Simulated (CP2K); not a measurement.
# BCNF2 (SMILES N#CB(F)F), step by step

Wanted: a geometry optimisation (PBE-D2/aug-pc-1), then vibrational wavenumbers of BCNF2. 

The calculation is run with CP2K 2026.2.

### Step 1. The system as given

BCNF2 has 5 atoms, charge 0, and is taken as a singlet. As SMILES, `N#CB(F)F`. The shape is that of a PBE0-D4/def2-TZVP optimisation. The run starts from this shape.

Bond lengths: N1–C2 1.150 Å, C2–B3 1.543 Å, B3–F4 1.306 Å, B3–F5 1.306 Å. Angles: N1–C2–B3 180.0°, C2–B3–F4 119.9°, C2–B3–F5 119.9°, F4–B3–F5 120.2°.

### Step 2. A geometry optimisation at PBE-D2/aug-pc-1 (lebedev grid 194, ngrids 4, radial grid 150) (run 1)

Input file qs.inp:

```
&GLOBAL
  PROJECT qs
  RUN_TYPE GEO_OPT
  PRINT_LEVEL LOW
&END

&MOTION
  &GEO_OPT
    OPTIMIZER BFGS
    MAX_ITER 60
    MAX_FORCE 2.0E-04
    RMS_FORCE 1.3E-04
  &END
  ! extra output
  &PRINT
    &TRAJECTORY
      &EACH
        GEO_OPT 1
      &END
    &END
    &FORCES ON
      &EACH
        GEO_OPT 1
      &END
    &END
    &RESTART OFF
    &END
    &RESTART_HISTORY OFF
    &END
  &END
&END

&FORCE_EVAL
  METHOD Quickstep
  &DFT
    BASIS_SET_FILE_NAME EMSL_BASIS_SETS
    POTENTIAL_FILE_NAME POTENTIAL
    CHARGE 0
    MULTIPLICITY 1
    ! Quickstep
    &QS
      METHOD GAPW
      EPS_DEFAULT 1.0E-10
    &END
    &MGRID
      CUTOFF 220
      REL_CUTOFF 40
      NGRIDS 4
    &END
    ! isolated system
    &POISSON
      PERIODIC NONE
      POISSON_SOLVER MULTIPOLE
    &END
    ! self-consistent field
    &SCF
      SCF_GUESS ATOMIC
      EPS_SCF 1.0E-07
      MAX_SCF 30
      &OT ON
        MINIMIZER DIIS
        PRECONDITIONER FULL_ALL
      &END
      &OUTER_SCF
        EPS_SCF 1.0E-07
        MAX_SCF 10
      &END
    &END
    &XC
      &XC_FUNCTIONAL PBE
      &END
      &VDW_POTENTIAL
        POTENTIAL_TYPE PAIR_POTENTIAL
        &PAIR_POTENTIAL
          TYPE DFTD2
          REFERENCE_FUNCTIONAL PBE
          R_CUTOFF 15
        &END
      &END
    &END
    ! extra output
    &PRINT
      &MOMENTS
        PERIODIC F
        REFERENCE COM
        MAX_MOMENT 1
      &END
      &MULLIKEN OFF
      &END
      &HIRSHFELD OFF
      &END
    &END
  &END
  &SUBSYS
    &CELL
      ABC [angstrom] 10.2 11.1 9.7
      PERIODIC NONE
    &END
    &COORD
      N     -0.715100     1.789700     0.801000
      C     -0.319400     0.804800     0.359300
      B      0.212000    -0.517400    -0.233800
      F      1.451200    -0.872800    -0.026200
      F     -0.578700    -1.277900    -0.941900
    &END
    &TOPOLOGY
      &CENTER_COORDINATES
      &END
    &END
    &KIND N
      BASIS_SET aug-pc-1
      POTENTIAL ALL
      LEBEDEV_GRID 194
      RADIAL_GRID 150
    &END
    &KIND C
      BASIS_SET aug-pc-1
      POTENTIAL ALL
      LEBEDEV_GRID 194
      RADIAL_GRID 150
    &END
    &KIND B
      BASIS_SET aug-pc-1
      POTENTIAL ALL
      LEBEDEV_GRID 194
      RADIAL_GRID 150
    &END
    &KIND F
      BASIS_SET aug-pc-1
      POTENTIAL ALL
      LEBEDEV_GRID 194
      RADIAL_GRID 150
    &END
  &END
&END
```

Started as:

```
$ OMP_NUM_THREADS=2 cp2k.psmp -i qs.inp > qs.out 2>&1
```

The program printed, cut to the lines that bear on the results:

```text
CP2K| version string:                                       CP2K version 2026.2
[...]
 GLOBAL| Method name                                                        CP2K
[...]
 GLOBAL| Run type                                                        GEO_OPT
[...]
                             - Atoms:                                          5
[...]
                             - Spherical basis functions:                    115
[...]
 Number of electrons:                                                         36
[...]
     1 OT DIIS     0.15E+00    0.6     0.46159445      -292.2293072860 -2.92E+02
[...]
  *** SCF run converged in    10 steps ***
[...]
 ENERGY| Total FORCE_EVAL ( QS ) energy [hartree]           -317.124803295845766
[...]
 OPT| Step number                                                              0
[...]
 OPT| Total energy [hartree]                                     -317.1248032958
[...]
 OPT| Step number                                                              3
[...]
 OPT| Total energy [hartree]                                     -317.1264824268
[...]
 OPT| Step number                                                              4
[...]
 OPT| Total energy [hartree]                                     -317.1264827715
[...]
 ***                    GEOMETRY OPTIMIZATION COMPLETED                      ***
[...]
     7 OT DIIS     0.15E+00    0.6     0.00000007      -317.1264827716 -1.92E-11
  *** SCF run converged in     7 steps ***
[...]
  Overlap energy of the core charge distribution:               0.00003056013586
  Self energy of the core charge distribution:               -302.29144054063909
  Core Hamiltonian energy:                                    -30.54638423529679
  Hartree energy:                                              47.99911309830152
  Exchange-correlation energy:                                -12.53057419316542
  Dispersion energy:                                           -0.00114358117563
[...]
  Dipole moment [Debye]
    X=  0.5966186E+00 Y= -0.1486987E+01 Z= -0.6688020E+00  Total=      1.7361966
 ENERGY| Total FORCE_EVAL ( QS ) energy [hartree]           -317.126482771583994
[...]
```

It took 50 s on 2 threads of Arm Neoverse V2, shared host; peak memory 0.49 GiB.

Step by step:

```tsv
step	energy from the first frame kept (eV)
0	0.0000
1	-0.0422
2	-0.0453
3	-0.0457
4	-0.0457
5	-0.0457
```

After the run. Bond lengths: N1–C2 1.170 Å, C2–B3 1.545 Å, B3–F4 1.326 Å, B3–F5 1.326 Å. Angles: N1–C2–B3 180.0°, C2–B3–F4 120.2°, C2–B3–F5 120.2°, F4–B3–F5 119.6°.

### Step 3. The harmonic vibrations at PBE-D2/aug-pc-1 (lebedev grid 194, ngrids 4, radial grid 150) (run 2)

Input file qs.inp:

```
&GLOBAL
  PROJECT_NAME qs
  RUN_TYPE VIBRATIONAL_ANALYSIS
  PRINT_LEVEL LOW
&END GLOBAL

&VIBRATIONAL_ANALYSIS
  DX 0.01
  INTENSITIES T
  NPROC_REP 1
  &PRINT
    &PROGRAM_RUN_INFO ON
    &END PROGRAM_RUN_INFO
  &END PRINT
&END VIBRATIONAL_ANALYSIS

&FORCE_EVAL
  METHOD QUICKSTEP
  &DFT
    BASIS_SET_FILE_NAME EMSL_BASIS_SETS
    POTENTIAL_FILE_NAME POTENTIAL
    CHARGE 0
    MULTIPLICITY 1
    &QS
      METHOD GAPW
      EPS_DEFAULT 1.0E-10
    &END QS
    &MGRID
      CUTOFF 220
      REL_CUTOFF 40
      NGRIDS 4
    &END MGRID
    ! isolated system
    &POISSON
      PERIODIC NONE
      POISSON_SOLVER MULTIPOLE
    &END POISSON
    &SCF
      SCF_GUESS ATOMIC
      EPS_SCF 1.0E-08
      MAX_SCF 30
      &OT ON
        MINIMIZER DIIS
        PRECONDITIONER FULL_ALL
      &END OT
      &OUTER_SCF
        EPS_SCF 1.0E-08
        MAX_SCF 10
      &END OUTER_SCF
    &END SCF
    ! exchange and correlation
    &XC
      &XC_FUNCTIONAL PBE
      &END XC_FUNCTIONAL
      &VDW_POTENTIAL
        POTENTIAL_TYPE PAIR_POTENTIAL
        &PAIR_POTENTIAL
          TYPE DFTD2
          REFERENCE_FUNCTIONAL PBE
          R_CUTOFF 15
        &END PAIR_POTENTIAL
      &END VDW_POTENTIAL
    &END XC
    &PRINT
      &MOMENTS
        PERIODIC F
        REFERENCE COM
        MAX_MOMENT 1
      &END MOMENTS
      &MULLIKEN OFF
      &END MULLIKEN
      &HIRSHFELD OFF
      &END HIRSHFELD
    &END PRINT
  &END DFT
  &SUBSYS
    &CELL
      ABC [angstrom] 10.2 11.1 9.8
      PERIODIC NONE
    &END CELL
    &COORD
      N      4.009672     7.105384     5.730437
      C      4.411892     6.102428     5.280942
      B      4.943226     4.778499     4.687356
      F      6.200909     4.411800     4.894757
      F      4.144700     4.001708     3.967464
    &END COORD
    &TOPOLOGY
      &CENTER_COORDINATES
      &END CENTER_COORDINATES
    &END TOPOLOGY
    &KIND N
      BASIS_SET aug-pc-1
      POTENTIAL ALL
      LEBEDEV_GRID 194
      RADIAL_GRID 150
    &END KIND
    &KIND C
      BASIS_SET aug-pc-1
      POTENTIAL ALL
      LEBEDEV_GRID 194
      RADIAL_GRID 150
    &END KIND
    &KIND B
      BASIS_SET aug-pc-1
      POTENTIAL ALL
      LEBEDEV_GRID 194
      RADIAL_GRID 150
    &END KIND
    &KIND F
      BASIS_SET aug-pc-1
      POTENTIAL ALL
      LEBEDEV_GRID 194
      RADIAL_GRID 150
    &END KIND
  &END SUBSYS
&END FORCE_EVAL
```

Started as:

```
$ OMP_NUM_THREADS=2 cp2k.psmp -i qs.inp > qs.out 2>&1
```

The program printed, cut to the lines that bear on the results:

```text
CP2K| version string:                                       CP2K version 2026.2
[...]
 GLOBAL| Method name                                                        CP2K
[...]
 GLOBAL| Run type                                           VIBRATIONAL_ANALYSIS
[...]
                             - Atoms:                                          5
[...]
                             - Spherical basis functions:                    115
[...]
  Dipole moment [Debye]
    X=   -0.00260874 Y=   -0.00398478 Z=   -0.00672462     Total=     0.00824042
 VIB|
[...]
 VIB|Frequency (cm^-1)  1.6575564696E+02    2.3390930626E+02    4.1412043427E+02
 VIB|IR int (KM/Mole)   7.2855208587E+00    1.6680657746E+01    9.7293295169E+00
[...]
 VIB|Frequency (cm^-1)  4.9144043452E+02    6.3754891588E+02    7.0095952515E+02
 VIB|IR int (KM/Mole)   6.2036400687E-02    4.7665336470E+01    1.1164812112E+01
[...]
 VIB|Frequency (cm^-1)  1.2560597161E+03    1.3919394941E+03    2.2696082123E+03
 VIB|IR int (KM/Mole)   3.7846555072E+02    3.4914222185E+02    7.2570655306E+01
[...]
```

It took 4 min on 2 threads of Arm Neoverse V2, shared host; peak memory 0.57 GiB.

### Step 4. Summary of results

| quantity | value |
| --- | --- |
| run 1, PBE-D2/aug-pc-1: total energy at the end | -317.12648 Eh |
| run 1, PBE-D2/aug-pc-1: dipole moment | 1.74 D |
| run 1, PBE-D2/aug-pc-1: dispersion energy | -3.00 kJ/mol |
| run 2, PBE-D2/aug-pc-1: lowest harmonic wavenumber | 166 cm⁻¹ |
| run 2, PBE-D2/aug-pc-1: highest harmonic wavenumber | 2270 cm⁻¹ |
| run 2, PBE-D2/aug-pc-1: zero-point energy | 45.2 kJ/mol |

The optimisation (run 1, PBE-D2/aug-pc-1) took 5 steps and changed the energy by -0.046 eV. All 9 modes (run 2, PBE-D2/aug-pc-1) are real, so the shape is a minimum at this level.
